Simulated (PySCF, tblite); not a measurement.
# C7H9Cl, a complex of two parts: infrared bands, NMR shifts, interaction energy, core binding energies and electronic excitations, part 3 of 4

tblite 0.8.0 and PySCF 2.14.0. Atoms count from 0, parts from 1.

## (7) Excited states and response: BP86/def2-SVP

What the job is given:

```
{"job": {"kind": "uv", "xc": "BP86", "basis": "def2-SVP", "nstates": 1, "ntriplets": 0, "tda": false, "scf": {"conv": 1e-07, "level_shift": 0.2}}, "charge": 0, "multiplicity": 1, "parts": [{"atoms": "0-11", "charge": 0, "multiplicity": 1}, {"atoms": "12-16", "charge": 0, "multiplicity": 1}]}
C     -2.879546    -0.018735    -0.332045
C     -1.443946    -0.068982    -0.195463
C     -0.241864    -0.129666    -0.105116
C      1.127863    -0.163127     0.016477
C      2.317170    -0.556588    -0.358619
C      2.294614     0.367439     0.815391
H     -3.350088    -0.550336     0.495715
H     -3.185292    -0.484211    -1.269622
H     -3.221238     1.017001    -0.321226
H      2.934694    -1.118156    -1.013263
H      2.477410    -0.020460     1.812646
H      2.595810     1.403609     0.693374
C      0.345724     1.091788    -3.408048
Cl     1.094529    -0.478565    -3.752401
H     -0.371783     1.305374    -4.194418
H     -0.144815     1.023129    -2.441087
H      1.128670     1.843436    -3.390180
```

Level: TDDFT BP86/def2-SVP, vertical, gas phase, core orbitals frozen in the response.

The program printed:

```text
final grid: 138552 points
cycle   1  E = -731.8524950846  dE =  7.186e-01  |g| = 3.629e-01  |ddm| = 4.552e+00
cycle   2  E = -731.8774769983  dE = -2.498e-02  |g| = 2.650e-01  |ddm| = 9.231e-01
cycle   3  E = -731.8944591544  dE = -1.698e-02  |g| = 5.920e-02  |ddm| = 2.641e-01
cycle   4  E = -731.8952371918  dE = -7.780e-04  |g| = 2.732e-02  |ddm| = 8.423e-02
cycle   5  E = -731.8954032774  dE = -1.661e-04  |g| = 8.782e-03  |ddm| = 3.410e-02
cycle   6  E = -731.8954213301  dE = -1.805e-05  |g| = 2.205e-03  |ddm| = 9.562e-03
cycle   7  E = -731.8954224541  dE = -1.124e-06  |g| = 1.106e-03  |ddm| = 3.327e-03
cycle   8  E = -731.8954228449  dE = -3.908e-07  |g| = 2.759e-04  |ddm| = 1.186e-03
cycle   9  E = -731.8954228678  dE = -2.293e-08  |g| = 5.847e-05  |ddm| = 3.609e-04
level shift removed, Fock matrix diagonalised once more
converged SCF energy = -731.8954228678

Static polarisability (au): isotropic 88.357, principal 60.645 70.992 133.435

Singlet excitations
state   eV       nm        f      main configurations
  1   4.4292    279.9   0.00035   H-1->L 1.00

== part 1 alone, relaxed ==
final grid: 99480 points
cycle   1  E = -231.8953594959  dE =  7.337e-01  |g| = 2.944e-01  |ddm| = 4.056e+00
cycle   2  E = -231.9132169541  dE = -1.786e-02  |g| = 1.930e-01  |ddm| = 7.350e-01
cycle   3  E = -231.9224269737  dE = -9.210e-03  |g| = 5.007e-02  |ddm| = 2.053e-01
cycle   4  E = -231.9229017017  dE = -4.747e-04  |g| = 2.513e-02  |ddm| = 6.933e-02
cycle   5  E = -231.9230433178  dE = -1.416e-04  |g| = 5.623e-03  |ddm| = 2.721e-02
cycle   6  E = -231.9230514745  dE = -8.157e-06  |g| = 1.299e-03  |ddm| = 7.489e-03
cycle   7  E = -231.9230518400  dE = -3.656e-07  |g| = 5.948e-04  |ddm| = 1.872e-03
cycle   8  E = -231.9230518868  dE = -4.677e-08  |g| = 2.965e-04  |ddm| = 6.948e-04
level shift removed, Fock matrix diagonalised once more
converged SCF energy = -231.9230518868

Static polarisability (au): isotropic 68.729, principal 37.535 48.558 120.094

Singlet excitations
state   eV       nm        f      main configurations
  1   4.4112    281.1   0.00040   H-1->L 1.00

== part 2 alone, relaxed ==
final grid: 39072 points
cycle   1  E = -499.9548207373  dE = -2.823e-02  |g| = 2.271e-01  |ddm| = 1.987e+00
cycle   2  E = -499.9627282481  dE = -7.908e-03  |g| = 1.957e-01  |ddm| = 5.328e-01
cycle   3  E = -499.9717427951  dE = -9.015e-03  |g| = 4.090e-02  |ddm| = 1.632e-01
cycle   4  E = -499.9722385619  dE = -4.958e-04  |g| = 1.011e-02  |ddm| = 5.129e-02
cycle   5  E = -499.9722712370  dE = -3.268e-05  |g| = 1.143e-03  |ddm| = 1.163e-02
cycle   6  E = -499.9722716064  dE = -3.694e-07  |g| = 3.492e-04  |ddm| = 2.001e-03
cycle   7  E = -499.9722717924  dE = -1.860e-07  |g| = 5.022e-05  |ddm| = 5.644e-04
cycle   8  E = -499.9722717937  dE = -1.332e-09  |g| = 1.161e-05  |ddm| = 1.338e-04
level shift removed, Fock matrix diagonalised once more
converged SCF energy = -499.9722717937

Static polarisability (au): isotropic 19.738, principal 16.266 16.268 26.680

Singlet excitations
state   eV       nm        f      main configurations
  1   7.4313    166.8   0.00063   H->L 0.98
```

Run time: 51 s. Hardware: 1 thread of Arm Neoverse N1, shared host; peak memory 0.58 GiB.

The orbitals next to the gap, with their largest atomic shares:

| orbital | eV | atoms |
| --- | --- | --- |
| HOMO−3 | -6.65 | Cl13 85 %, H14 5 %, C12 4 % |
| HOMO−2 | -6.61 | Cl13 86 %, C12 5 %, H15 4 % |
| HOMO−1 | -6.13 | C1 35 %, C2 28 %, C5 14 % |
| HOMO | -5.54 | C4 31 %, C1 20 %, C3 16 % |
| LUMO | -1.75 | C4 37 %, C1 24 %, C3 22 % |
| LUMO+1 | 0.01 | C1 34 %, C2 30 %, C5 9 % |
| LUMO+2 | 0.45 | C12 41 %, Cl13 39 %, H14 6 % |

Ground-state properties from the same run:

| property | computed |
| --- | --- |
| dipole moment (D) | 2.26 |
| polarisability (Å³) | 13.09 |
| HOMO–LUMO gap (eV) | 3.79 |
| −ε(HOMO) (eV) | 5.54 |

What binding changes (parts relaxed alone, same level, their own basis):

| part | S1 alone (eV) | f | α alone (Å³) |
| --- | --- | --- | --- |
| 1 | 4.41 | 0.000 | 10.18 |
| 2 | 7.43 | 0.001 | 2.92 |

## (8) NMR shieldings: BLYP/cc-pVDZ

Settings changed since step 7:

```diff
@@ -1,2 +1,2 @@
-{"job": {"kind": "uv", "xc": "BP86", "basis": "def2-SVP", "nstates": 1, "ntriplets": 0, "tda": false, "scf": {"conv": 1e-07, "level_shift": 0.2}}, "charge": 0, "multiplicity": 1, "parts": [{"atoms": "0-11", "charge": 0, "multiplicity": 1}, {"atoms": "12-16", "charge": 0, "multiplicity": 1}]}
+{"job": {"kind": "nmr", "xc": "BLYP", "basis": "cc-pVDZ", "pop": false}, "charge": 0, "multiplicity": 1, "parts": [{"atoms": "0-11", "charge": 0, "multiplicity": 1}, {"atoms": "12-16", "charge": 0, "multiplicity": 1}]}
 C     -2.879546    -0.018735    -0.332045
```

Method: GIAO BLYP/cc-pVDZ NMR shielding, non-relativistic, gas phase.

The program printed:

```text
coarse grid: 14808 points
cycle   1  E = -731.9371559515  dE =  8.706e-01  |g| = 5.453e-01  |ddm| = 9.324e+00
cycle   2  E = -731.8916966361  dE =  4.546e-02  |g| = 6.832e-01  |ddm| = 3.302e+00
cycle   3  E = -732.0182053699  dE = -1.265e-01  |g| = 1.966e-01  |ddm| = 1.689e+00
cycle   4  E = -732.0269830355  dE = -8.778e-03  |g| = 8.409e-02  |ddm| = 4.072e-01
cycle   5  E = -732.0287200229  dE = -1.737e-03  |g| = 2.455e-02  |ddm| = 1.667e-01
cycle   6  E = -732.0288564975  dE = -1.365e-04  |g| = 9.905e-03  |ddm| = 5.410e-02
cycle   7  E = -732.0288762787  dE = -1.978e-05  |g| = 5.109e-03  |ddm| = 2.427e-02
cycle   8  E = -732.0288842765  dE = -7.998e-06  |g| = 5.199e-04  |ddm| = 1.060e-02
final grid: 138552 points
cycle   9  E = -732.0656892483  dE = -2.546e-05  |g| = 9.830e-03  |ddm| = 1.294e-01
cycle  10  E = -732.0656578257  dE =  3.142e-05  |g| = 1.461e-02  |ddm| = 5.350e-02
cycle  11  E = -732.0657132811  dE = -5.546e-05  |g| = 2.729e-03  |ddm| = 3.108e-02
cycle  12  E = -732.0657151369  dE = -1.856e-06  |g| = 1.023e-03  |ddm| = 5.470e-03
cycle  13  E = -732.0657154450  dE = -3.080e-07  |g| = 1.844e-04  |ddm| = 2.182e-03
cycle  14  E = -732.0657154527  dE = -7.687e-09  |g| = 7.805e-05  |ddm| = 4.113e-04
cycle  15  E = -732.0657154540  dE = -1.333e-09  |g| = 3.361e-05  |ddm| = 1.684e-04
cycle  16  E = -732.0657154543  dE = -2.915e-10  |g| = 6.653e-06  |ddm| = 6.056e-05
converged SCF energy = -732.0657154543

GIAO shielding tensors (ppm)
atom      isotropic    diamagn.    paramagn.     s11        s22        s33       span
  0 C      185.240     261.153     -75.912    178.283    179.217    198.221     19.938
  1 C       89.200     269.976    -180.775     35.213     41.263    191.125    155.912
  2 C      121.440     239.933    -118.493     45.011     50.599    268.709    223.699
  3 C       91.739     256.060    -164.322    -22.610    112.093    185.732    208.342
  4 C       81.147     258.977    -177.831    -37.773     97.526    183.686    221.459
  5 C      178.622     253.428     -74.806    142.016    161.670    232.179     90.163
  6 H       29.449      30.743      -1.294     24.878     27.654     35.815     10.937
  7 H       29.339      30.721      -1.383     24.572     28.812     34.632     10.059
  8 H       29.549      31.216      -1.667     25.150     28.022     35.474     10.323
  9 H       24.821      35.115     -10.294     20.213     25.626     28.624      8.411
 10 H       30.559      30.381       0.178     25.739     27.504     38.435     12.697
 11 H       30.563      30.937      -0.374     25.619     28.516     37.553     11.934
 12 C      162.110     244.657     -82.546    144.006    146.996    195.329     51.323
 13 Cl     924.436    1146.893    -222.458    834.333    851.643   1087.331    252.998
 14 H       28.938      28.081       0.856     23.850     26.808     36.155     12.305
 15 H       28.031      32.120      -4.089     21.680     27.134     35.279     13.598
 16 H       28.994      29.328      -0.333     24.925     26.501     35.557     10.632

== part 1 alone, relaxed ==
coarse grid: 10240 points
cycle   1  E = -231.8896734507  dE =  8.564e-01  |g| = 4.955e-01  |ddm| = 8.456e+00
cycle   2  E = -231.8477238952  dE =  4.195e-02  |g| = 6.293e-01  |ddm| = 3.043e+00
cycle   3  E = -231.9575759838  dE = -1.099e-01  |g| = 1.709e-01  |ddm| = 1.582e+00
cycle   4  E = -231.9641354540  dE = -6.559e-03  |g| = 6.859e-02  |ddm| = 3.311e-01
cycle   5  E = -231.9652053633  dE = -1.070e-03  |g| = 2.366e-02  |ddm| = 1.382e-01
cycle   6  E = -231.9653306805  dE = -1.253e-04  |g| = 9.286e-03  |ddm| = 5.002e-02
cycle   7  E = -231.9653504840  dE = -1.980e-05  |g| = 4.332e-03  |ddm| = 2.393e-02
cycle   8  E = -231.9653565239  dE = -6.040e-06  |g| = 3.136e-04  |ddm| = 9.388e-03
final grid: 99480 points
cycle   9  E = -231.9913893516  dE = -1.725e-05  |g| = 8.091e-03  |ddm| = 8.797e-02
cycle  10  E = -231.9913749469  dE =  1.440e-05  |g| = 1.095e-02  |ddm| = 4.513e-02
cycle  11  E = -231.9914070954  dE = -3.215e-05  |g| = 1.214e-03  |ddm| = 2.486e-02
cycle  12  E = -231.9914074925  dE = -3.972e-07  |g| = 4.465e-04  |ddm| = 3.467e-03
cycle  13  E = -231.9914075440  dE = -5.144e-08  |g| = 1.600e-04  |ddm| = 9.624e-04
cycle  14  E = -231.9914075503  dE = -6.367e-09  |g| = 5.561e-05  |ddm| = 3.327e-04
cycle  15  E = -231.9914075510  dE = -7.020e-10  |g| = 2.103e-05  |ddm| = 1.063e-04
converged SCF energy = -231.9914075510

GIAO shielding tensors (ppm)
atom      isotropic    diamagn.    paramagn.     s11        s22        s33       span
  0 C      185.195     260.506     -75.310    178.354    179.275    197.958     19.604
  1 C       88.350     268.232    -179.882     34.162     40.790    190.098    155.936
  2 C      123.207     240.470    -117.263     47.464     51.205    270.952    223.488
  3 C       90.534     254.617    -164.084    -25.192    110.848    185.944    211.136
  4 C       86.083     258.238    -172.155    -30.958    104.413    184.793    215.751
  5 C      179.135     252.402     -73.267    141.512    162.087    233.806     92.294
  6 H       29.478      30.510      -1.033     25.113     27.991     35.329     10.215
  7 H       29.386      30.175      -0.789     24.894     28.181     35.084     10.190
  8 H       29.519      30.734      -1.215     25.014     28.035     35.509     10.494
  9 H       25.106      34.434      -9.327     21.120     26.102     28.098      6.977
 10 H       30.610      29.961       0.649     26.061     27.732     38.036     11.975
 11 H       30.608      29.950       0.658     26.063     27.730     38.031     11.968

== part 2 alone, relaxed ==
coarse grid: 4576 points
cycle   1  E = -500.0466725674  dE =  1.929e-03  |g| = 2.361e-01  |ddm| = 3.831e+00
cycle   2  E = -500.0436315574  dE =  3.041e-03  |g| = 2.718e-01  |ddm| = 1.250e+00
cycle   3  E = -500.0636732205  dE = -2.004e-02  |g| = 4.778e-02  |ddm| = 6.069e-01
cycle   4  E = -500.0642236953  dE = -5.505e-04  |g| = 1.540e-02  |ddm| = 9.697e-02
cycle   5  E = -500.0642884252  dE = -6.473e-05  |g| = 3.019e-03  |ddm| = 3.185e-02
cycle   6  E = -500.0642909867  dE = -2.561e-06  |g| = 3.223e-04  |ddm| = 5.693e-03
final grid: 39072 points
cycle   7  E = -500.0752779627  dE = -3.279e-06  |g| = 6.196e-03  |ddm| = 3.193e-02
cycle   8  E = -500.0752579797  dE =  1.998e-05  |g| = 1.064e-02  |ddm| = 2.720e-02
cycle   9  E = -500.0752874530  dE = -2.947e-05  |g| = 6.628e-04  |ddm| = 1.747e-02
cycle  10  E = -500.0752875984  dE = -1.454e-07  |g| = 6.148e-05  |ddm| = 1.166e-03
cycle  11  E = -500.0752875995  dE = -1.088e-09  |g| = 1.321e-05  |ddm| = 1.983e-04
cycle  12  E = -500.0752875995  dE = -4.513e-11  |g| = 2.220e-06  |ddm| = 3.547e-05
converged SCF energy = -500.0752875995

GIAO shielding tensors (ppm)
atom      isotropic    diamagn.    paramagn.     s11        s22        s33       span
  0 C      162.278     243.141     -80.863    145.312    145.315    196.206     50.894
  1 Cl     924.259    1145.612    -221.353    836.143    836.170   1100.465    264.322
  2 H       28.748      29.109      -0.361     23.648     26.726     35.871     12.224
  3 H       28.749      29.109      -0.360     23.649     26.726     35.872     12.223
  4 H       28.747      29.107      -0.360     23.647     26.724     35.871     12.224
```

Run time: 78 s. Hardware: 1 thread of Arm Neoverse N1, shared host; peak memory 0.69 GiB.

In short: δ C4 110.9, C1 102.8, C3 100.3, C2 70.6, H9 6.95, H15 3.74 ppm.

## (9) Shielding tensors: BHandHLYP/pcSseg-1

Settings changed since step 8:

```diff
@@ -1,2 +1,2 @@
-{"job": {"kind": "nmr", "xc": "BLYP", "basis": "cc-pVDZ", "pop": false}, "charge": 0, "multiplicity": 1, "parts": [{"atoms": "0-11", "charge": 0, "multiplicity": 1}, {"atoms": "12-16", "charge": 0, "multiplicity": 1}]}
+{"job": {"kind": "nmr", "xc": "BHandHLYP", "basis": "pcSseg-1", "pop": false, "scf": {"diis": false, "max_cycle": 59}}, "charge": 0, "multiplicity": 1, "parts": [{"atoms": "0-11", "charge": 0, "multiplicity": 1}, {"atoms": "12-16", "charge": 0, "multiplicity": 1}]}
 C     -2.879546    -0.018735    -0.332045
```

With the program's defaults for keys left out, this is: GIAO BHandHLYP/pcSseg-1 NMR shielding, non-relativistic, gas phase.

The program printed:

```text
final grid: 138552 points
cycle   1  E = -731.9285092503  dE =  1.278e+00  |g| = 3.433e-01  |ddm| = 3.942e+00
cycle   2  E = -731.9560129377  dE = -2.750e-02  |g| = 2.106e-01  |ddm| = 7.271e-01
cycle   3  E = -731.9566126983  dE = -5.998e-04  |g| = 2.093e-01  |ddm| = 4.007e-01
cycle   4  E = -731.9508747454  dE =  5.738e-03  |g| = 2.584e-01  |ddm| = 3.796e-01
cycle   5  E = -731.9326822593  dE =  1.819e-02  |g| = 3.745e-01  |ddm| = 5.021e-01
cycle   6  E = -731.8801136661  dE =  5.257e-02  |g| = 5.955e-01  |ddm| = 7.687e-01
cycle   7  E = -731.7437701897  dE =  1.363e-01  |g| = 9.454e-01  |ddm| = 1.279e+00
cycle   8  E = -731.3875489608  dE =  3.562e-01  |g| = 1.521e+00  |ddm| = 2.025e+00
cycle   9  E = -730.6664055958  dE =  7.211e-01  |g| = 2.245e+00  |ddm| = 3.430e+00
cycle  10  E = -728.9772842562  dE =  1.689e+00  |g| = 3.388e+00  |ddm| = 6.227e+00
[... 39 cycles left out ...]
cycle  50  E = -406.1351163663  dE = -8.432e+01  |g| = 2.164e+01  |ddm| = 3.915e+01
cycle  51  E = -321.8155665016  dE =  8.432e+01  |g| = 2.468e+01  |ddm| = 3.915e+01
cycle  52  E = -406.1351163663  dE = -8.432e+01  |g| = 2.164e+01  |ddm| = 3.915e+01
cycle  53  E = -321.8155665016  dE =  8.432e+01  |g| = 2.468e+01  |ddm| = 3.915e+01
cycle  54  E = -406.1351163663  dE = -8.432e+01  |g| = 2.164e+01  |ddm| = 3.915e+01
cycle  55  E = -321.8155665016  dE =  8.432e+01  |g| = 2.468e+01  |ddm| = 3.915e+01
cycle  56  E = -406.1351163663  dE = -8.432e+01  |g| = 2.164e+01  |ddm| = 3.915e+01
cycle  57  E = -321.8155665016  dE =  8.432e+01  |g| = 2.468e+01  |ddm| = 3.915e+01
cycle  58  E = -406.1351163663  dE = -8.432e+01  |g| = 2.164e+01  |ddm| = 3.915e+01
cycle  59  E = -321.8155665016  dE =  8.432e+01  |g| = 2.468e+01  |ddm| = 3.915e+01
SCF not converged, last energy = -321.8155665016
```

It took 2 min on 1 thread of Arm Neoverse N1, shared host; peak memory 0.75 GiB.

Diagnosis: The SCF swings between two densities 84.32 Eh apart: plain iteration without DIIS overshoots. The remedy is to turn DIIS on. Numbers printed on the way are no properties of the molecule.

## (10) Counterpoise and decomposition: minimum 2 of the search, PBE0-D3(BJ)/def2-SVPD

What the job is given:

```
{"job": {"kind": "inter", "xc": "PBE0", "basis": "def2-SVPD", "disp": "d3bj"}, "charge": 0, "multiplicity": 1, "parts": [{"atoms": "0-11", "charge": 0, "multiplicity": 1}, {"atoms": "12-16", "charge": 0, "multiplicity": 1}]}
C     -2.776175    -0.009698    -0.410154
C     -1.342021    -0.028204    -0.268293
C     -0.139163    -0.059639    -0.175856
C      1.226567    -0.065412    -0.014629
C      2.435690    -0.462738    -0.318840
C      2.353125     0.512989     0.809731
H     -3.231824    -0.596097     0.388260
H     -3.066202    -0.435866    -1.370817
H     -3.144639     1.014795    -0.348913
H      3.095776    -1.040836    -0.915959
H      2.492283     0.172051     1.831125
H      2.647162     1.546196     0.655030
C      0.286164    -3.419897     1.343238
Cl    -1.339715    -2.937403     1.856951
H      0.648171    -2.679249     0.635966
H      0.923299    -3.455863     2.221875
H      0.219009    -4.398805     0.878171
```

With the program's defaults for keys left out, this is: PBE0-D3(BJ)/def2-SVPD interaction energy, counterpoise and uncorrected, gas phase.

The program printed:

```text
part 1, own basis, geometry of the cluster
coarse grid: 10240 points
cycle   1  E = -231.5854266408  dE =  9.594e-01  |g| = 3.215e-01  |ddm| = 9.890e+00
cycle   2  E = -231.5927938089  dE = -7.367e-03  |g| = 2.830e-01  |ddm| = 3.262e+00
cycle   3  E = -231.6134035244  dE = -2.061e-02  |g| = 9.354e-02  |ddm| = 9.568e-01
cycle   4  E = -231.6151398629  dE = -1.736e-03  |g| = 4.315e-02  |ddm| = 2.246e-01
cycle   5  E = -231.6155873340  dE = -4.475e-04  |g| = 8.371e-03  |ddm| = 9.481e-02
cycle   6  E = -231.6156018753  dE = -1.454e-05  |g| = 3.328e-03  |ddm| = 2.950e-02
cycle   7  E = -231.6156044549  dE = -2.580e-06  |g| = 1.138e-03  |ddm| = 1.159e-02
final grid: 99480 points
cycle   8  E = -231.6526588945  dE = -2.096e-05  |g| = 6.381e-03  |ddm| = 1.199e-01
cycle   9  E = -231.6526547266  dE =  4.168e-06  |g| = 7.552e-03  |ddm| = 3.468e-02
cycle  10  E = -231.6526690313  dE = -1.430e-05  |g| = 1.760e-03  |ddm| = 1.780e-02
cycle  11  E = -231.6526699461  dE = -9.149e-07  |g| = 2.524e-04  |ddm| = 4.671e-03
cycle  12  E = -231.6526699592  dE = -1.306e-08  |g| = 1.151e-04  |ddm| = 7.056e-04
cycle  13  E = -231.6526699618  dE = -2.617e-09  |g| = 5.730e-05  |ddm| = 3.027e-04
cycle  14  E = -231.6526699626  dE = -7.972e-10  |g| = 7.492e-06  |ddm| = 1.411e-04
converged SCF energy = -231.6526699626

part 2, own basis, geometry of the cluster
coarse grid: 4576 points
cycle   1  E = -499.6817975779  dE = -1.792e-02  |g| = 1.476e-01  |ddm| = 2.245e+00
cycle   2  E = -499.6849531297  dE = -3.156e-03  |g| = 1.209e-01  |ddm| = 3.986e-01
cycle   3  E = -499.6890355928  dE = -4.082e-03  |g| = 2.275e-02  |ddm| = 1.858e-01
cycle   4  E = -499.6891422660  dE = -1.067e-04  |g| = 1.009e-02  |ddm| = 3.288e-02
cycle   5  E = -499.6891679327  dE = -2.567e-05  |g| = 1.251e-03  |ddm| = 1.350e-02
cycle   6  E = -499.6891683401  dE = -4.074e-07  |g| = 2.546e-04  |ddm| = 2.259e-03
final grid: 39072 points
cycle   7  E = -499.7401115132  dE = -7.787e-06  |g| = 4.363e-03  |ddm| = 2.026e-02
cycle   8  E = -499.7401100705  dE =  1.443e-06  |g| = 4.973e-03  |ddm| = 1.105e-02
cycle   9  E = -499.7401163623  dE = -6.292e-06  |g| = 5.151e-04  |ddm| = 6.011e-03
cycle  10  E = -499.7401164380  dE = -7.574e-08  |g| = 3.604e-05  |ddm| = 7.260e-04
cycle  11  E = -499.7401164383  dE = -2.846e-10  |g| = 1.266e-05  |ddm| = 6.744e-05
converged SCF energy = -499.7401164383

part 1, own basis, relaxed alone: E = -231.6527279796 (as before)

part 2, own basis, relaxed alone: E = -499.7401477249 (as before)

cluster
final grid: 138552 points
cycle   1  E = -731.3947023766  dE = -2.520e-03  |g| = 3.363e-02  |ddm| = 3.217e+00
cycle   2  E = -731.3936240864  dE =  1.078e-03  |g| = 7.137e-02  |ddm| = 3.198e-01
cycle   3  E = -731.3950232615  dE = -1.399e-03  |g| = 6.080e-03  |ddm| = 1.345e-01
cycle   4  E = -731.3950316570  dE = -8.396e-06  |g| = 2.390e-03  |ddm| = 2.146e-02
cycle   5  E = -731.3950329806  dE = -1.324e-06  |g| = 8.028e-04  |ddm| = 9.016e-03
cycle   6  E = -731.3950331342  dE = -1.536e-07  |g| = 2.836e-04  |ddm| = 3.138e-03
cycle   7  E = -731.3950331552  dE = -2.095e-08  |g| = 5.144e-05  |ddm| = 8.376e-04
cycle   8  E = -731.3950331559  dE = -7.540e-10  |g| = 1.422e-05  |ddm| = 1.603e-04
converged SCF energy = -731.3950331559

part 1 in the basis of the cluster
final grid: 138552 points
cycle   1  E = -231.6534936447  dE = -8.268e-04  |g| = 2.439e-03  |ddm| = 2.145e+00
cycle   2  E = -231.6534974552  dE = -3.811e-06  |g| = 1.146e-03  |ddm| = 1.476e-01
cycle   3  E = -231.6534975258  dE = -7.061e-08  |g| = 1.127e-03  |ddm| = 1.239e-02
cycle   4  E = -231.6534978296  dE = -3.037e-07  |g| = 3.992e-04  |ddm| = 4.246e-03
cycle   5  E = -231.6534978674  dE = -3.785e-08  |g| = 7.026e-05  |ddm| = 1.177e-03
cycle   6  E = -231.6534978686  dE = -1.163e-09  |g| = 2.828e-05  |ddm| = 1.976e-04
cycle   7  E = -231.6534978688  dE = -2.071e-10  |g| = 8.837e-06  |ddm| = 8.534e-05
converged SCF energy = -231.6534978688

part 2 in the basis of the cluster
final grid: 138552 points
cycle   1  E = -499.7409908028  dE = -8.764e-04  |g| = 1.999e-03  |ddm| = 1.823e+00
cycle   2  E = -499.7409923815  dE = -1.579e-06  |g| = 9.050e-04  |ddm| = 6.963e-02
cycle   3  E = -499.7409925328  dE = -1.513e-07  |g| = 5.354e-04  |ddm| = 4.605e-03
cycle   4  E = -499.7409926061  dE = -7.332e-08  |g| = 1.272e-04  |ddm| = 9.829e-04
cycle   5  E = -499.7409926104  dE = -4.327e-09  |g| = 9.322e-06  |ddm| = 2.180e-04
cycle   6  E = -499.7409926104  dE = -2.240e-11  |g| = 2.591e-06  |ddm| = 2.543e-05
converged SCF energy = -499.7409926104

Interaction energy (kcal/mol)
  counterpoise       -2.371
  uncorrected        -3.444
  dispersion part    -2.031
  deformation         0.055
  binding            -2.316

Decomposition of the uncorrected value (kcal/mol)
  electrostatic      -1.590
  Pauli               1.966
  orbital            -1.789
  dispersion         -2.031

Charge of each part in the cluster: 0.004 -0.004
```

Run time: 95 s. Hardware: 1 thread of Arm Neoverse N1, shared host; peak memory 0.68 GiB.

Counterpoise interaction energy: -2.37 kcal/mol.

(Continued in part 4 of 4.)
